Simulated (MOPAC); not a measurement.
# SiHSF3 (SMILES F[Si](F)(F)S) at AM1

Aim: the vertical ionisation energy of SiHSF3 at AM1, from 2 runs. 

The calculation is run with MOPAC 23.2.5.

6 further runs of the same task are left out: 6 set aside as unsound or not needed.

## (1) The system as given

SiHSF3 has 6 atoms, charge 0, and is taken as a singlet. SMILES: `F[Si](F)(F)S`. The shape was relaxed beforehand at AM1.

Bond lengths: F1–Si2 1.603 Å, Si2–F3 1.605 Å, Si2–F4 1.605 Å, Si2–S5 2.326 Å, S5–H6 1.329 Å. Angles: F1–Si2–F3 108.4°, F1–Si2–F4 108.6°, F1–Si2–S5 110.2°, F3–Si2–F4 105.5°, F3–Si2–S5 112.1°, F4–Si2–S5 111.9°, Si2–S5–H6 100.5°.

## (2) Vibrational wavenumbers at AM1

Input file f3hssi.mop:

```
AM1 FORCE THERMO THREADS=1 AUX(PRECISION=6)
F3HSSi

F 0.532546 1 -1.074392 1 1.623067 1
Si 0.292392 1 -0.430760 1 0.174804 1
F -0.299392 1 -1.567240 1 -0.792167 1
F 1.716687 1 -0.033622 1 -0.450555 1
S -1.126409 1 1.405439 1 0.337631 1
H -1.126380 1 1.822833 1 -0.924438 1
```

Command:

```
mopac f3hssi.mop
```

f3hssi.out:

```text
MOPAC v23.2.5
AM1 CALCULATION RESULTS
[...]
           Empirical Formula: H F3 Si S  =     6 atoms
      MOLECULAR POINT GROUP   :   Cs
[...]
 DIPOLE           X         Y         Z       TOTAL
 POINT-CHG.     0.329     0.443    -0.754     0.934
 HYBRID         0.775     0.341    -0.637     1.059
 SUM            1.103     0.784    -1.391     1.941
          GRADIENT NORM =   0.04616
[...]
         ENERGY IS NOT MEANINGFULL. ZERO POINT ENERGY PRINTED
[...]
 FREQUENCY           -35.46         Si2 -- S 5         +30.9% (-99.9%)      0.0%
[...]
 FREQUENCY            91.33         Si2 -- S 5         +51.7% (214.8%)      0.7%
[...]
 FREQUENCY          1031.91         F 1 -- Si2         +31.4% ( 62.2%)     66.9%
[...]
 FREQUENCY          1219.19         Si2 -- F 3         +36.4% ( 78.6%)     88.2%
[...]
 FREQUENCY          1243.26         F 1 -- Si2         +43.6% ( 86.6%)     95.7%
[...]
 FREQUENCY          2039.08         S 5 -- H 6         +99.9% (100.0%)    100.0%
[...]
   TEMP. (K)   PARTITION FUNCTION   H.O.F.    ENTHALPY  HEAT CAPACITY ENTROPY
                                   KCAL/MOL   CAL/MOLE    CAL/K/MOL  CAL/K/MOL
 298.00  VIB.     0.1579D+03                  2701.5807    14.3015    19.1243
         ROT.     0.2148D+06                   888.2803     2.9808    27.3785
         INT.     0.3391D+08                  3589.8610    17.2823    46.5029
         TRA.     0.1242D+28                  1480.4672     4.9680    40.2129
         TOT.                     -281.903    5070.3282    22.2503    86.7158
 200.00  VIB.     0.3141D+02                  1409.8821    11.9325    13.8995
         ROT.     0.1181D+06                   596.1613     2.9808    26.1899
[...]
           FORCE CONSTANT IN CARTESIAN COORDINATES (Millidynes/A)
    ATOM   CHEMICAL       X               Y               Z
   NUMBER   SYMBOL  FORCE CONSTANT  FORCE CONSTANT  FORCE CONSTANT
      1       F        9.275533        0.279839        0.277516
      2      Si       11.703032       10.371813        8.351967
      3       F        1.275472        7.961680       -0.132146
      4       F        0.922576        1.615749        6.566680
      5       S        2.728953        0.724344        1.593640
      6       H        2.321093        0.068205        0.213770
[...]
 * JOB ENDED NORMALLY *
[...]
```

Run time: 0.08 s. Hardware: 1 thread of Arm Neoverse V2, shared host.

## (3) The doublet cation: a single-point energy at AM1

Input file job.mop:

```
AM1 DISP UHF CHARGE=1 1SCF THREADS=1 AUX(PRECISION=6)
F3HSSi, AM1

F      0.532546 1    -1.074392 1     1.623067 1
Si     0.292392 1    -0.430760 1     0.174804 1
F     -0.299392 1    -1.567240 1    -0.792167 1
F      1.716687 1    -0.033622 1    -0.450555 1
S     -1.126409 1     1.405439 1     0.337631 1
H     -1.126380 1     1.822833 1    -0.924438 1
```

Command:

```
mopac job.mop
```

job.out:

```text
MOPAC v23.2.5
AM1 CALCULATION RESULTS
[...]
           Empirical Formula: H F3 Si S  =     6 atoms
      MOLECULAR POINT GROUP   :   Cs
[...]
     SCF FIELD WAS ACHIEVED
[...]
                              SUM =        -55.05517 KCAL/MOL = FINAL HEAT OF FORMATION
          TOTAL ENERGY            =      -1743.68594 EV
          ELECTRONIC ENERGY       =      -3959.86222 EV
          CORE-CORE REPULSION     =       2216.17628 EV
          COSMO AREA              =        118.42 SQUARE ANGSTROMS
          COSMO VOLUME            =        107.09 CUBIC ANGSTROMS
          IONIZATION POTENTIAL    =         16.986418 EV
          ALPHA SOMO LUMO (EV)    =        -18.376 -7.967
          BETA  SOMO LUMO (EV)    =        -16.986 -9.540
          NO. OF ALPHA ELECTRONS  =         16
          NO. OF BETA  ELECTRONS  =         15
          MOLECULAR WEIGHT        =        118.1486         POINT GROUP:  Cs
[...]
                             CARTESIAN COORDINATES
   1    F        0.532546000    -1.074392000     1.623067000
   2   Si        0.292392000    -0.430760000     0.174804000
   3    F       -0.299392000    -1.567240000    -0.792167000
   4    F        1.716687000    -0.033622000    -0.450555000
   5    S       -1.126409000     1.405439000     0.337631000
   6    H       -1.126380000     1.822833000    -0.924438000
           Empirical Formula: H F3 Si S  =     6 atoms
      MOLECULAR POINT GROUP   :   Cs
[...]
              NET ATOMIC CHARGES AND DIPOLE CONTRIBUTIONS
  ATOM NO.   TYPE          CHARGE      No. of ELECS.   s-Pop       p-Pop
    1          F          -0.392734        7.3927     1.88222     5.51051
    2         Si           1.796663        2.2033     0.70901     1.49433
    3          F          -0.404894        7.4049     1.88290     5.52200
    4          F          -0.406049        7.4060     1.88296     5.52309
    5          S           0.301466        5.6985     1.92917     3.76937
    6          H           0.105548        0.8945     0.89445
 DIPOLE           X         Y         Z       TOTAL
 POINT-CHG.    -3.775     5.034    -0.009     6.292
 HYBRID         0.285    -0.050    -0.990     1.031
 SUM           -3.490     4.983    -0.999     6.165
[...]
                    (S**2)  =    0.794962
[...]
 * JOB ENDED NORMALLY *
[...]
```

Run time: 0.02 s. Hardware: 1 thread of Arm Neoverse V2, shared host.

## (4) Outcome

Level: AM1.

```
                                          quantity                 value
                     run 2, AM1: heat of formation       -281.9 kcal/mol
            run 2, AM1: lowest harmonic wavenumber  35i cm⁻¹ (imaginary)
           run 2, AM1: highest harmonic wavenumber             2039 cm⁻¹
                      doublet cation: total energy          -64.07928 Eh
        doublet cation: HOMO energy (over α and β)             -16.99 eV
        doublet cation: LUMO energy (over α and β)              -9.54 eV
                 doublet cation: heat of formation        -55.1 kcal/mol
                              doublet cation: ⟨S²⟩                 0.795
vertical ionisation energy (to the doublet cation)              9.837 eV
```

In words: Removing an electron at fixed nuclei costs 9.84 eV (227 kcal/mol). 1 mode is imaginary (lowest 35i cm⁻¹); so small a value may be numerical noise or a very soft motion.
